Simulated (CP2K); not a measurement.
**C8H16 (SMILES CC(C)=CC(C)(C)C) at PM3**

Aim: the energy change on altering one bond length of C8H16 at PM3, from 2 runs. 

The results are computed with CP2K 2026.2.

2 further runs of the same task are left out: 1 that didn't finish, 1 set aside as unsound or not needed.

## 1. The system as given

C8H16: 24 atoms, total charge 0, spin state singlet. As SMILES, `CC(C)=CC(C)(C)C`. The shape is that of a GFN2-xTB optimisation. This is one conformer, not always the lowest.

Some bond lengths: C1–C2 1.500 Å, C2–C3 1.504 Å, C2–C4 1.328 Å, C4–C5 1.514 Å, C5–C6 1.535 Å, C5–C7 1.535 Å, C5–C8 1.534 Å, C1–H9 1.083 Å, C1–H10 1.091 Å, C1–H11 1.090 Å, C3–H12 1.090 Å, C3–H13 1.087 Å, C3–H14 1.090 Å, C4–H15 1.084 Å, C6–H16 1.088 Å, C6–H17 1.088 Å. Some angles: C1–C2–C3 112.5°, C1–C2–C4 127.4°, C3–C2–C4 120.1°, C2–C4–C5 130.7°, C4–C5–C6 110.9°, C4–C5–C7 108.0°, C4–C5–C8 111.4°, C6–C5–C7 107.9°, C6–C5–C8 110.5°, C7–C5–C8 107.9°.

## 2. Energy and forces at PM3

The input, job.inp:

```
&force_eval
    method Quickstep
    &dft
        charge 0
        multiplicity 1
        # Quickstep
        &qs
            method PM3
            eps_default 1.0E-10
            &se
                &coulomb
                    cutoff [angstrom] 50
                    rc_range [angstrom] 0
                &end coulomb
                &exchange
                    cutoff [angstrom] 50
                    rc_range [angstrom] 0
                &end exchange
            &end se
        &end qs
        &poisson
            periodic NONE
            poisson_solver ANALYTIC
        &end poisson
        # SCF settings
        &scf
            scf_guess ATOMIC
            eps_scf 1.0E-07
            max_scf 80
            added_mos 2
            &diagonalization
                algorithm STANDARD
            &end diagonalization
            &mixing
                method DIRECT_P_MIXING
                alpha 0.4
            &end mixing
        &end scf
        # extra output
        &print
            &moments
                periodic F
                reference COM
                max_moment 1
            &end moments
            &mo ON
                energies T
                occupation_numbers T
                ndigits 6
                &each
                    qs_scf 0
                &end each
                add_last NUMERIC
            &end mo
            &hirshfeld OFF
            &end hirshfeld
        &end print
    &end dft
    &subsys
        # vacuum box
        &cell
            abc [angstrom] 13.2 14.1 12.1
            periodic NONE
        &end cell
        &coord
            UNIT bohr
            C     -0.4506241    -3.9300445    -1.4132695
            C      1.6326667    -2.2546511    -0.4687844
            C      4.1614415    -3.5534221    -0.4833164
            C      1.4443555     0.1271030     0.2997673
            C     -0.8288150     1.8540292     0.4882863
            C     -2.7071839     0.8809336     2.4719507
            C      0.0968296     4.4660653     1.3422347
            C     -2.1343323     2.1689710    -2.0805507
            H     -2.3170121    -3.1796910    -1.0335290
            H     -0.2570217    -4.1956833    -3.4483722
            H     -0.3037168    -5.7839981    -0.5294068
            H      4.1477410    -5.1524139     0.8161349
            H      5.6714271    -2.2760239     0.0710726
            H      4.5739876    -4.2830454    -2.3642364
            H      3.1839429     1.0204710     0.9065394
            H     -4.2476697     2.2239242     2.7042737
            H     -1.7628877     0.6524279     4.2838390
            H     -3.5090324    -0.9306712     1.9397472
            H     -1.4829437     5.7726598     1.5037307
            H      1.4351336     5.2381507    -0.0147399
            H      1.0213214     4.3447638     3.1748155
            H     -0.7873922     2.8541101    -3.4746394
            H     -2.9156017     0.4009621    -2.7627985
            H     -3.6646136     3.5350729    -1.9287112
        &end coord
        &topology
            &center_coordinates
            &end center_coordinates
        &end topology
    &end subsys
    # extra output
    &print
        &forces ON
        &end forces
    &end print
&end force_eval

&global
    project job
    run_type ENERGY_FORCE
    print_level MEDIUM
&end global
```

Command:

```console
$ OMP_NUM_THREADS=1 cp2k.psmp -i job.inp -o job.out
```

What it wrote:

```text
CP2K| version string:                                       CP2K version 2026.2
[...]
 GLOBAL| Method name                                                        CP2K
[...]
 GLOBAL| Run type                                                   ENERGY_FORCE
[...]
                             - Atoms:                                         24
[...]
                             - Spherical basis functions:                     48
[...]
 Number of electrons:                                                         48
[...]
     1 P_Mix/Diag. 0.40E+00    0.0     0.82591423       -28.9903957856 -2.90E+01
[...]
    17 DIIS/Diag.  0.64E-07    0.0     0.00000005       -43.9335118005 -1.71E-13
  *** SCF run converged in    17 steps ***
  Core-core repulsion energy [eV]:                           5311.59659981199729
  Core Hamiltonian energy [eV]:                             -1750.66365210759591
  Two-electron integral energy [eV]:                        -9512.84920294617768
  Electronic energy [eV]:                                   -6507.08825358068498
  Total energy [eV]:                                        -1195.49165376868791
  Atomic reference energy [eV]:                              1194.44610357186525
  Heat of formation [kcal/mol]:                               -24.11096223478413
[...]
 SE_DIPOLE| Moment [Debye]          0.03590235       0.21068001       0.08704850
 SE_DIPOLE| Derivative [a.u.]       0.00000000       0.00000000       0.00000000
 ENERGY| Total FORCE_EVAL ( QS ) energy [hartree]            -43.933511800453431
 FORCES| Atomic forces [hartree/bohr]
 FORCES|   Atom     x               y               z               |f|
 FORCES|      1  1.51623728E-02  9.53914215E-03  4.67298439E-03   1.85129567E-02
 FORCES|      2 -2.88233094E-03 -2.24725880E-02 -8.93316708E-03   2.43541889E-02
 FORCES|      3 -1.34205831E-02  6.59806682E-03  5.18359807E-04   1.49637974E-02
 FORCES|      4 -1.29893783E-02  1.15206296E-02  2.06036727E-03   1.74841061E-02
 FORCES|      5  7.46415346E-04 -6.47779754E-03 -1.77134245E-03   6.75697055E-03
 FORCES|      6  9.61833021E-03  4.51476452E-03 -8.34366034E-03   1.35097018E-02
 FORCES|      7 -2.87804962E-03 -7.84640638E-03 -2.79041045E-03   8.81110964E-03
 FORCES|      8  7.20383684E-03 -6.82670233E-06  1.15861676E-02   1.36431151E-02
 FORCES|      9 -9.66942650E-03  5.38818324E-03  2.88760970E-03   1.14397822E-02
 FORCES|     10 -2.75997833E-04 -8.57864421E-05 -5.52782345E-03   5.53537408E-03
 FORCES|     11 -1.03908691E-03 -5.68343803E-03  2.88103962E-03   6.45612568E-03
 FORCES|     12  6.55014423E-04 -3.83870514E-03  3.95190856E-03   5.54817829E-03
 FORCES|     13  6.67549830E-03  3.00631203E-03  1.64383900E-03   7.50349227E-03
[...]
```

Wall time 1.1 s (1 thread of Intel Xeon 6975P-C (Granite Rapids), shared host); peak memory 0.19 GiB.

## 3. The distorted shape at the same level

The input, job.inp:

```
&GLOBAL
  PROJECT job
  RUN_TYPE ENERGY_FORCE
  PRINT_LEVEL MEDIUM
&END GLOBAL

&FORCE_EVAL
  METHOD Quickstep
  &DFT
    CHARGE 0
    MULTIPLICITY 1
    &QS
      METHOD PM3
      EPS_DEFAULT 1.0E-10
      &SE
        &COULOMB
          CUTOFF [angstrom] 50
          RC_RANGE [angstrom] 0
        &END COULOMB
        &EXCHANGE
          CUTOFF [angstrom] 50
          RC_RANGE [angstrom] 0
        &END EXCHANGE
      &END SE
    &END QS
    &POISSON
      PERIODIC NONE
      POISSON_SOLVER ANALYTIC
    &END POISSON
    &SCF
      SCF_GUESS ATOMIC
      EPS_SCF 1.0E-07
      MAX_SCF 80
      ADDED_MOS 2
      &DIAGONALIZATION
        ALGORITHM STANDARD
      &END DIAGONALIZATION
      &MIXING
        METHOD DIRECT_P_MIXING
        ALPHA 0.4
      &END MIXING
    &END SCF
    &PRINT
      &MOMENTS
        PERIODIC F
        REFERENCE COM
        MAX_MOMENT 1
      &END MOMENTS
      &MO ON
        ENERGIES T
        OCCUPATION_NUMBERS T
        NDIGITS 6
        &EACH
          QS_SCF 0
        &END EACH
        ADD_LAST NUMERIC
      &END MO
      &HIRSHFELD OFF
      &END HIRSHFELD
    &END PRINT
  &END DFT
  &SUBSYS
    &CELL
      ABC [angstrom] 13.2 14.1 12.1
      PERIODIC NONE
    &END CELL
    &COORD
      UNIT bohr
      C     -0.3724839    -3.7532134    -1.3450334
      C      1.7108069    -2.0778200    -0.4005482
      C      4.2395817    -3.3765910    -0.4150802
      C      1.5224956     0.3039341     0.3680034
      C     -0.7506748     2.0308603     0.5565225
      C     -2.6290437     1.0577647     2.5401869
      C      0.1749697     4.6428965     1.4104708
      C     -2.0561921     2.3458021    -2.0123145
      H     -2.2388719    -3.0028598    -0.9652929
      H     -0.1788815    -4.0188522    -3.3801361
      H     -0.2255766    -5.6071670    -0.4611707
      H      4.2258811    -4.9755827     0.8843710
      H      5.7495673    -2.0991928     0.1393087
      H      4.6521278    -4.1062142    -2.2960002
      H      3.2620830     1.1973021     0.9747755
      H     -4.1695295     2.4007553     2.7725098
      H     -1.6847475     0.8292591     4.3520752
      H     -3.4308923    -0.7538401     2.0079833
      H     -1.4048035     5.9494909     1.5719668
      H      1.5132738     5.4149819     0.0534963
      H      1.0994616     4.5215949     3.2430516
      H     -0.7092520     3.0309412    -3.4064033
      H     -2.9156017     0.4009621    -2.7627985
      H     -3.5864734     3.7119040    -1.8604751
    &END COORD
    &TOPOLOGY
      &CENTER_COORDINATES
      &END CENTER_COORDINATES
    &END TOPOLOGY
  &END SUBSYS
  &PRINT
    &FORCES ON
    &END FORCES
  &END PRINT
&END FORCE_EVAL
```

Command:

```console
$ OMP_NUM_THREADS=1 cp2k.psmp -i job.inp -o job.out
```

What it wrote:

```text
CP2K| version string:                                       CP2K version 2026.2
[...]
 GLOBAL| Method name                                                        CP2K
[...]
 GLOBAL| Run type                                                   ENERGY_FORCE
[...]
                             - Atoms:                                         24
[...]
                             - Spherical basis functions:                     48
[...]
 Number of electrons:                                                         48
[...]
     1 P_Mix/Diag. 0.40E+00    0.0     0.82580697       -29.0248659512 -2.90E+01
[...]
    17 DIIS/Diag.  0.62E-07    0.0     0.00000005       -43.9290822033 -1.71E-13
  *** SCF run converged in    17 steps ***
  Core-core repulsion energy [eV]:                           5306.85100473363400
  Core Hamiltonian energy [eV]:                             -1749.98882422111387
  Two-electron integral energy [eV]:                        -9504.46659762621130
  Electronic energy [eV]:                                   -6502.22212303421929
  Total energy [eV]:                                        -1195.37111830058552
  Atomic reference energy [eV]:                              1194.44610357186525
  Heat of formation [kcal/mol]:                               -21.33134808694289
[...]
 SE_DIPOLE| Moment [Debye]          0.03717848       0.21314986       0.08687522
 SE_DIPOLE| Derivative [a.u.]       0.00000000       0.00000000       0.00000000
 ENERGY| Total FORCE_EVAL ( QS ) energy [hartree]            -43.929082203313669
 FORCES| Atomic forces [hartree/bohr]
 FORCES|   Atom     x               y               z               |f|
 FORCES|      1  1.53635150E-02  9.40289272E-03  4.66314318E-03   1.86063669E-02
 FORCES|      2 -2.88113633E-03 -2.24415321E-02 -8.92997086E-03   2.43242202E-02
 FORCES|      3 -1.34219484E-02  6.59173245E-03  5.17597377E-04   1.49622038E-02
 FORCES|      4 -1.30786236E-02  1.15619373E-02  2.03126861E-03   1.75742665E-02
 FORCES|      5 -6.03043985E-04 -7.77544157E-03 -3.71857732E-03   8.63996360E-03
 FORCES|      6  9.67417054E-03  4.56147827E-03 -8.41727597E-03   1.36105545E-02
 FORCES|      7 -2.95857907E-03 -7.79889216E-03 -2.94499956E-03   8.84584260E-03
 FORCES|      8 -1.08864045E-02 -4.16459413E-02 -3.84059169E-03   4.32162975E-02
 FORCES|      9 -1.00276275E-02  6.20576385E-03  2.48713604E-03   1.20519983E-02
 FORCES|     10 -2.83917609E-04 -7.27127180E-05 -5.55777777E-03   5.56549998E-03
 FORCES|     11 -1.04178923E-03 -5.68821327E-03  2.88287779E-03   6.46158489E-03
 FORCES|     12  6.56764390E-04 -3.83952325E-03  3.95197940E-03   5.54900166E-03
 FORCES|     13  6.67468873E-03  3.00607775E-03  1.64333022E-03   7.50256671E-03
[...]
```

Wall time 1.1 s (1 thread of Intel Xeon 6975P-C (Granite Rapids), shared host); peak memory 0.19 GiB.

## 4. Summary of results

At PM3:

| quantity | value |
| --- | --- |
| first shape: total energy | -43.93351 Eh |
| first shape: dipole moment | 0.23 D |
| first shape: HOMO energy | -9.60 eV |
| first shape: LUMO energy | 1.14 eV |
| first shape: HOMO–LUMO gap | 10.75 eV |
| first shape: heat of formation at this unrelaxed shape | -24.1 kcal/mol |
| first shape: largest force on an atom | 1.252 eV/Å |
| distorted shape: total energy | -43.92908 Eh |
| distorted shape: dipole moment | 0.23 D |
| distorted shape: HOMO energy | -9.60 eV |
| distorted shape: LUMO energy | 1.15 eV |
| distorted shape: HOMO–LUMO gap | 10.75 eV |
| distorted shape: heat of formation at this unrelaxed shape | -21.3 kcal/mol |
| distorted shape: largest force on an atom | 2.396 eV/Å |
| energy change with the C8–H23 bond stretched from 1.085 to 1.193 Å | 0.121 eV |

With the C8–H23 bond stretched from 1.085 to 1.193 Å the energy rises by 0.12 eV (11.6 kJ/mol). The first shape isn't relaxed at this level, so the change isn't measured from a minimum. The largest force (first shape) is 1.25 eV/Å: the shape isn't a stationary point for this species at this level.
